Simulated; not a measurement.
# Eu(NC)2: plane waves, with and without spin–orbit coupling, part 3 of 4

Aim: solve Eu(NC)2 in a box with plane waves and see what spin–orbit coupling and a Hubbard U change. It is a constructed species; whether it can be made isn't addressed.

DFT PBE, plane waves, PAW, molecule in a box with 9 Å of vacuum. The steps go on from the part before.

### 4 Scalar-relativistic, with U

input.yaml reads:

```yaml
crystal:
  lattice:
    - [9.17, 0.0, 0.0]
    - [0.0, 10.1, 0.0]
    - [0.0, 0.0, 14.45]
  atoms:
    - { symbol: Eu, position: [0.50659651, 0.46156238, 0.50013633], spin: 7.0 }
    - { symbol: "N", position: [0.49073064, 0.55402079, 0.65858685] }
    - { symbol: C, position: [0.50934569, 0.44554455, 0.68885398] }
    - { symbol: "N", position: [0.49073064, 0.55402079, 0.34168581] }
    - { symbol: C, position: [0.50934569, 0.44554455, 0.31141869] }
basis:
  ecutwfc: 420
  ecutrho_ratio: 4
kpoints:
  mp_grid: { grid: [1, 1, 1] }
hamiltonian:
  xc: pbe
  hubbard: { sites: [{ species: Eu, l: f, u_eff: 5.0 }] }
scf:
  occupations: { method: gaussian, width: 0.01 }
output:
  forces: true
  eigenvalues: true
  populations: true
  hubbard: { sites: [{ species: Eu, l: f }] }
magnetization:
  spin_polarized: true
```

The run is started by

```sh
$ dft run input.yaml --threads 2 --pin off --max-ram 5120MiB --backend cpu --events-out ev --progress --plain --runs-dir out
```

The program printed:

```text
Warning: crystal.symmetry: left for the order of Eu's open 4f shell — unitary ops 2 → 1 (the run's iterations solve that shell at the Γ point alone, where a group saves them nothing, and its lowest order is sought among those that keep no operation: nothing is wrong with the run, but its result does not have the whole symmetry of the cell. A relaxation that reads its state is made as that stands; a phonon run, and another relaxation or dynamics that doesn't go on from its input's single point (magnetization.spin_polarized), keeps its input's symmetry and loses the order: type crystal.symmetry.detect: false there, as far as it allows that. To keep the whole group here type crystal.symmetry.detect: true: the run then seeks the lowest of the orders that the group keeps, and can end higher)
Warning: RAYON_NUM_THREADS=2 ignored (pool sized by the plan → 2); use --threads N
Eu: projections on atomic orbitals take those of the free atom [Kr 4d10] 4f7 5s2 5p6 5d0 6s2, of charge +0.00 (hamiltonian.pseudopotentials.projection_atoms); the dataset's partial waves leave at most 1.0e-3 of an orbital's norm unspanned inside its sphere
N: projections on atomic orbitals take those of the free atom [He] 2s2 2p3, of charge +0.00 (hamiltonian.pseudopotentials.projection_atoms); the dataset's partial waves leave at most 9.3e-9 of an orbital's norm unspanned inside its sphere
C: projections on atomic orbitals take those of the free atom [He] 2s2 2p2, of charge +0.00 (hamiltonian.pseudopotentials.projection_atoms); the dataset's partial waves leave at most 3.7e-9 of an orbital's norm unspanned inside its sphere
Engine: dft, aarch64-unknown-linux-gnu
Pseudopotentials: kind: paw
Pseudopotential: Eu, paw, valence charge 17, recommended cutoff 420 eV (normal), Eu.paw
Pseudopotential: N, paw, valence charge 5, recommended cutoff 420 eV (normal), N.paw
Pseudopotential: C, paw, valence charge 4, recommended cutoff 420 eV (normal), C.paw
Functional definition: PBE
  parameter kappa = 0.804
  parameter beta = 0.06672455060314922
  exchange = pbe_x(kappa = kappa, mu = beta*pi^2/3)
  correlation = pbe_c(beta = beta)
Crystal: 5 atoms, lattice volume = 1338.316 Å³
Basis set: ecut = 420 eV, 26151 PW (Γ), exchange–correlation on 128×144×200 points (8 copies of the dense FFT grid, shifted against one another)
Bands: 26, of which v1, the nominal top of the filled ones, is band 18 counted from 1 (17 counted from 0)
Symmetry: 1 space group operations
k-points: 1
Non-local potential: Eu, projectors of the file, l = 0: 3, l = 1: 2, l = 2: 2, l = 3: 3
Non-local potential: N, projectors of the file, l = 0: 2, l = 1: 2, l = 2: 1
Non-local potential: C, projectors of the file, l = 0: 2, l = 1: 2, l = 2: 1
PAW form: soft (Blöchl's): semilocal exchange-correlation on the pseudo side does not see the compensation charge
PAW one-centre angular grid: Eu, 590 points (default); XC on 64 Gauss nodes
PAW one-centre angular grid: N, 110 points (default); XC on 64 Gauss nodes
PAW one-centre angular grid: C, 110 points (default); XC on 64 Gauss nodes
Initial density: superposition of atomic densities (neutral atoms: chi_scale 0, normalization atom)
Starting moments: Σ|m| = 7 μB on 1 of 5 sites
Initial wavefunctions: pseudopotential atomic-orbital guess
Functional: x = pbe(κ = 0.804, μ = 0.2195149727645171), c = pbe(β = 0.06672455060314922)
SCF iter   1: F=—  HF=-10037.391097 eV  |F-HF|=—  |Δ(HF+E_count)|=         —  Δρ=1.99e-2 (↑1.99e-2 ↓1.56e-2)  dr2=1.89e1  dr2_m=7.26e-1  M=7.000 μB ∫|m|=7.005 μB  β_m=0.30  ethr=3.10e-3  ⟨swp⟩=17.0  Hψ=285  notcnv=0
Mixer restart at iter 1: flushing history
preconditioner: auto → Resta (q_TF=auto, 1.486 Å⁻¹)  ε∞=1.3  [insulator: Δε(μ)=0.252 eV  Ē_g=8.801 eV  σ=0.010 eV  W_gap=1.00  n_scr=78 (ndim 8)  ℏωp=4.9 eV  f_vac=0.801  D(μ)=0.00/eV (n_scr^D=0)  ε∞_Penn≈1.3  vacuum switching on, ρ_ref=5.6e-3 e/Å³]
spin=Collinear: Resta preconditioning applied to the charge; magnetization (m = ρ↑ − ρ↓) channel mixes plain (no charge-response kernel on spin).
SCF iter   2: F=—  HF=-10032.064626 eV  |F-HF|=—  |Δ(HF+E_count)|=    5.33e0  Δρ=1.29e-2 (↑1.29e-2 ↓8.00e-3)  dr2=3.77e0  dr2_m=5.23e-1  M=7.000 μB ∫|m|=7.059 μB  β_m=0.39  ethr=3.10e-3  ⟨swp⟩=4.0  Hψ=141  notcnv=0  defer=6
SCF iter   3: F=—  HF=-10032.994806 eV  |F-HF|=—  |Δ(HF+E_count)|=   9.30e-1  Δρ=5.21e-3 (↑5.21e-3 ↓4.21e-3)  dr2=9.09e-1  dr2_m=8.95e-2  M=7.000 μB ∫|m|=7.080 μB  β_m=0.39  ethr=3.10e-3  ⟨swp⟩=4.5  Hψ=125  notcnv=0  defer=5
SCF iter   4: F=—  HF=-10033.485497 eV  |F-HF|=—  |Δ(HF+E_count)|=   4.91e-1  Δρ=3.62e-3 (↑3.62e-3 ↓2.18e-3)  dr2=1.75e-1  dr2_m=4.96e-2  M=7.000 μB ∫|m|=7.090 μB  β_m=0.53  ethr=2.60e-3  ⟨swp⟩=9.5  Hψ=212  notcnv=0  defer=3
SCF iter   5: F=—  HF=-10034.004971 eV  |F-HF|=—  |Δ(HF+E_count)|=   5.19e-1  Δρ=9.94e-4 (↑9.94e-4 ↓5.40e-4)  dr2=1.03e-2  dr2_m=4.69e-3  M=7.000 μB ∫|m|=7.083 μB  β_m=0.55  ethr=5.00e-4  ⟨swp⟩=3.0  Hψ=107  notcnv=0  defer=4
SCF iter   6: F=—  HF=-10034.039803 eV  |F-HF|=—  |Δ(HF+E_count)|=   3.48e-2  Δρ=2.61e-4 (↑2.61e-4 ↓1.77e-4)  dr2=1.82e-3  dr2_m=1.07e-4  M=7.000 μB ∫|m|=7.080 μB  β_m=0.53  ethr=2.94e-5  ⟨swp⟩=5.5  Hψ=140  notcnv=0  defer=4
SCF iter   7: F=—  HF=-10034.039620 eV  |F-HF|=—  |Δ(HF+E_count)|=   1.83e-4  Δρ=1.10e-4 (↑1.10e-4 ↓8.27e-5)  dr2=1.57e-4  dr2_m=5.08e-5  M=7.000 μB ∫|m|=7.081 μB  β_m=0.59  ethr=5.19e-6  ⟨swp⟩=3.5  Hψ=121  notcnv=0  defer=4
SCF iter   8: F=—  HF=-10034.039693 eV  |F-HF|=—  |Δ(HF+E_count)|=   7.34e-5  Δρ=5.10e-5 (↑5.10e-5 ↓2.55e-5)  dr2=3.08e-5  dr2_m=1.04e-5  M=7.000 μB ∫|m|=7.081 μB  β_m=0.59  ethr=4.50e-7  ⟨swp⟩=2.5  Hψ=91  notcnv=0  defer=4
SCF iter   9: F=—  HF=-10034.039708 eV  |F-HF|=—  |Δ(HF+E_count)|=   1.50e-5  Δρ=1.75e-5 (↑1.75e-5 ↓8.00e-6)  dr2=4.60e-6  dr2_m=1.14e-6  M=7.000 μB ∫|m|=7.081 μB  β_m=0.60  ethr=8.81e-8  ⟨swp⟩=2.0  Hψ=83  notcnv=0  defer=4
SCF iter  10: F=—  HF=-10034.039710 eV  |F-HF|=—  |Δ(HF+E_count)|=   1.85e-6  Δρ=8.03e-6 (↑8.03e-6 ↓7.00e-6)  dr2=3.17e-6  dr2_m=7.96e-8  M=7.000 μB ∫|m|=7.081 μB  β_m=0.52  ethr=1.31e-8  ⟨swp⟩=2.0  Hψ=82  notcnv=0  defer=4
SCF iter  11: F=—  HF=-10034.039709 eV  |F-HF|=—  |Δ(HF+E_count)|=   5.73e-7  Δρ=3.18e-6 (↑3.18e-6 ↓1.74e-6)  dr2=1.74e-7  dr2_m=3.82e-8  M=7.000 μB ∫|m|=7.081 μB  β_m=0.54  ethr=9.05e-9  ⟨swp⟩=2.0  Hψ=79  notcnv=0  defer=4
SCF iter  12: F=-10034.039710 eV  HF=-10034.039710 eV  |F-HF|=3.51e-9  |Δ(HF+E_count)|=   1.45e-7  Δρ=9.45e-7 (↑9.45e-7 ↓5.26e-7)  dr2=7.65e-9  dr2_m=4.85e-9  M=7.000 μB ∫|m|=7.081 μB  ethr=2.86e-10  ⟨swp⟩=14.5  Hψ=442  notcnv=0
SCF 1 converged in 12 iterations: F = -10034.039710 eV  dr2 = 7.65e-9
iteration 12: the least curvature of the free energy that was read at this close is 0.837 (0.837 in the run's own bands): not negative
SCF converged after 12 iterations
Magnetization: 7.0000 μB (21.0000 up, 14.0000 down)
Absolute magnetization: 7.0814 μB (∫|ρ↑−ρ↓|, with the PAW one-centre terms)
Spin contamination: 0.0064 ħ² per cell (⟨S²⟩ above its minimum at these occupations)
Per-site moments (μB) at R_I (Å): [(6.751447287690097, 1.0217617275518653), (-0.006066959417425085, 0.49168607947173976), (-0.002494197406004586, 0.49168607947173976), (-0.0060685801679993, 0.4916860794717399), (-0.002493297784989371, 0.4916860794717399)]
Free energy (F): -10034.039710 eV
Harris-Foulkes:  -10034.039710 eV  (|F-HF|=3.51e-9)
Internal energy: -10034.039710 eV  (E = F + TS)
E sigma→0 (E₀):  -10034.039710 eV
Fermi energy:    -4.356894 eV
--- Per-component energies (eV) ---
  E_band       = -485.886170
  E_kinetic    = 768.173173
  E_local      = -7882.189685  (includes V_loc(G=0)·N_el)
  E_nonlocal   = 636.385503
  E_hartree    = 3375.438634
  E_xc         = -383.702316
  E_vxc        = -460.830169  (∫ρ·V_xc dr)
  E_hubbard    = 0.057175  (on-site DFT+U / exact-exchange correction)
  E_vhub       = -17.387554  (the Hubbard potential's part of the band-sum identity)
  E_paw        = -6846.095835  (= ΣΔE_a)
  E_vpaw       = -280.917090  (= ΣTr[D̂ρ^β])
  E_aug_tail   = 0.000203  (compensation charges beyond the density's cutoff)
  E_ewald      = 297.893438
  E_smearing   = -0.000000  (= −TS)
  E_closure    = -0.000000  (closes the sum)
  Σ components = -10034.039710   (vs F -10034.039710, Δ=0.00e0)
--- Forces (eV/Å), atoms counted from 1 ---
  atom   1  Eu    -0.00837603     0.06620666     0.00000814
  atom   2  N      0.11146396    -0.72629777     0.04631733
  atom   3  C     -0.10727969     0.69319832    -0.38100744
  atom   4  N      0.11146624    -0.72631422    -0.04632900
  atom   5  C     -0.10727393     0.69316048     0.38099562
  max |Σ_I F_I| component: 4.65e-5 eV/Å
--- Band table (eV) ---
  k-point 0 ↑: bands = ["-45.7480", "-24.7532", "-24.7060", "-24.6499", "-21.4184", "-21.0618", "-9.7270", "-9.6366", "-8.3714", "-7.7372", "-7.6987", "-7.6659", "-6.7419", "-6.7409", "-6.6344", "-6.6131", "-6.5002", "-6.4360", "-6.3333", "-6.1072", "-6.0245", "-2.6893", "-1.9601", "-1.9344", "-1.7450", "-0.9476"]
  k-point 0 ↓: bands = ["-42.5924", "-22.7903", "-22.4145", "-22.4074", "-21.3741", "-20.5599", "-9.7048", "-9.5727", "-8.2789", "-7.6709", "-7.5482", "-7.4614", "-6.1389", "-6.0663", "-2.2187", "-1.4703", "-1.2816", "-0.9991", "-0.3107", "-0.1382", "0.1739", "0.4127", "0.4724", "0.7254", "0.8342", "0.9730"]
Occupation matrices written to <dir>
--- Löwdin populations: 5 sites ---
  site symbol       q [e]    m [muB]
     0     Eu     15.9175     7.0201
     1      N      5.2769    -0.0099
     2      C      4.1227    -0.0038
     3      N      5.2769    -0.0099
     4      C      4.1227    -0.0038
  spilling = 0.008094 (of n_electrons = 35.000000)
--- Occupation matrices: 1 shell (run DFT+U table (all-electron-ortho-atomic); ε = 1.37e-3) ---
  Eu0 f_4F: site group Cs (m)
  Eu0 f_4F up     Tr n = 6.9889  λ = 0.993 0.999 0.999 0.999 0.999 1.000 1.000  [yz2 0.97 A'(1.00) | 6× z3 0.17 A'(0.50)]
  Eu0 f_4F dn     Tr n = 0.0119  λ = 0.000 0.000 0.000 0.001 0.002 0.004 0.005  [4× xyz 0.25 A'(0.50) | 3× yz2 0.33 A'(0.67)]
  Tr n, λ and their labels are of the post-hoc stabiliser average; stabiliser: 2 of 4 elements of G0×{1,Θ} (closed), max defect 4.1e-8 at τ = 2.9e-4
```

It took 22 s on 2 threads of Arm Neoverse N1, shared host; peak memory 1 GiB.

Levels from the highest filled one (eV). Filled: -0.72, -0.61, -0.59, -0.48, -0.41, -0.31, -0.11, -0.08, -0.04, 0.00. Empty: 3.34, 3.81, 4.06, 4.09, 4.28, 4.55, 4.74, 5.03.

The f shell of Eu1 holds 7.00 electrons.

(Continued in part 4 of 4.)
